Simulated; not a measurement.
# Y3HgTe3: one candidate structure, part 3 of 3

Aim: relax Y3HgTe3 from this start, Ca3PCl3 type (Pm-3m, No. 221), and see where it ends.

DFT PBE, scalar-relativistic, plane waves, PAW. Earlier steps stand in the parts before.

### Step 4. Relaxation repeated from the new cell

Input file input.yaml:

```yaml
crystal:
  lattice:
    - [6.1315293584, 0.0, 0.0]
    - [0.0, 6.1315293584, 0.0]
    - [0.0, 0.0, 6.1315293584]
  atoms:
    - { symbol: "Y", position: [0.5, 0.0, 0.0] }
    - { symbol: "Y", position: [0.0, 0.5, 0.0] }
    - { symbol: "Y", position: [0.0, 0.0, 0.5] }
    - { symbol: Hg, position: [0.0, 0.0, 0.0] }
    - { symbol: Te, position: [0.0, 0.5, 0.5] }
    - { symbol: Te, position: [0.5, 0.0, 0.5] }
    - { symbol: Te, position: [0.5, 0.5, 0.0] }
basis:
  ecutwfc: 420
kpoints:
  mp_grid: { grid: [6, 6, 6] }
hamiltonian:
  xc: pbe
scf:
  occupations: { method: gaussian, width: 0.1 }
output:
  forces: true
  stress: true
  eigenvalues: true
relax:
  adjacent_minimum: "off"
  f_tol: 0.01
  max_steps: 80
  cell: { stress_tol: 0.05 }
```

Run with:

```bash
dft run input.yaml --threads 1 --pin off --max-ram 2560MiB --backend cpu --events-out ev --progress --plain --runs-dir out
```

What it wrote, cut to the lines that bear on the results:

```text
Warning: RAYON_NUM_THREADS=1 ignored (pool sized by the plan → 1); use --threads N
[...]
Pseudopotentials: kind: paw
Pseudopotential: Y, paw, valence charge 11, recommended cutoff 420 eV (normal), Y.paw
Pseudopotential: Hg, paw, valence charge 20, recommended cutoff 420 eV (normal), Hg.paw
Pseudopotential: Te, paw, valence charge 16, recommended cutoff 420 eV (normal), Te.paw
Functional definition: PBE
[...]
Crystal: 7 atoms, lattice volume = 230.519 Å³
[...]
    - [6.1315293584, 0.0, 0.0]
    - [0.0, 6.1315293584, 0.0]
    - [0.0, 0.0, 6.1315293584]
  atoms:
    - { symbol: Y, position: [0.49999999999999994, 0.0, 0.0] }
    - { symbol: Y, position: [0.0, 0.49999999999999994, 0.0] }
    - { symbol: Y, position: [0.0, 0.0, 0.49999999999999994] }
    - { symbol: Hg, position: [0.0, 0.0, 0.0] }
    - { symbol: Te, position: [0.0, 0.49999999999999994, 0.49999999999999994] }
    - { symbol: Te, position: [0.49999999999999994, 0.0, 0.49999999999999994] }
    - { symbol: Te, position: [0.49999999999999994, 0.49999999999999994, 0.0] }
```

It took 35 s on 1 thread of Arm Neoverse V2, shared host; peak memory 0.6 GiB.

Relaxation path:

| step | energy from step 1 (eV/cell) | largest force component (eV/Å) | pressure (GPa) | volume (Å³) |
| --- | --- | --- | --- | --- |
| 1 | 0.0000 | 0.0000 | -0.02 | 230.52 |
| 2 | 0.0000 | 0.0000 | -0.02 | 230.52 |

Step 1 is the start. Step 2 repeats the geometry before it on a plane-wave basis chosen anew for that cell, so its energy need not be comparable with the rows above.

|  | before | after | change |
| --- | --- | --- | --- |
| a (Å) | 6.132 | 6.132 | 0.0 % |
| b (Å) | 6.132 | 6.132 | 0.0 % |
| c (Å) | 6.132 | 6.132 | 0.0 % |
| volume (Å³/atom) | 32.93 | 32.93 | 0.0 % |
| shortest distance (Å) | 3.066 | 3.066 | 0.0 % |
| space group (0.01 Å) | Pm-3m | Pm-3m | same |

The run keeps the 48 symmetry operations of the start, so it could not have lowered the symmetry.

### Step 5. Results

This closing draws on all 3 parts. Changes of volume or cell count from the first structure of part 1.

Formation energies count from the elements, computed with the same settings in runs not shown here.

```
                          quantity                                                                      value
                              cell  a = 6.132 Å, b = 6.132 Å, c = 6.132 Å, α = 90.00°, β = 90.00°, γ = 90.00°
                       space group                                                            Pm-3m (No. 221)
                            volume                                                              32.93 Å³/atom
                   gap on the mesh                                                               none (metal)
formation energy from the elements                                                             -0.944 eV/atom
```

**Reading.** The space group stayed Pm-3m, and from the first guess the volume went from 30.75 to 32.93 Å³/atom. With -0.94 eV/atom it lies under the elements, which doesn't yet make it stable against other compounds of them. The runs treat Hg, Te without spin-orbit coupling.
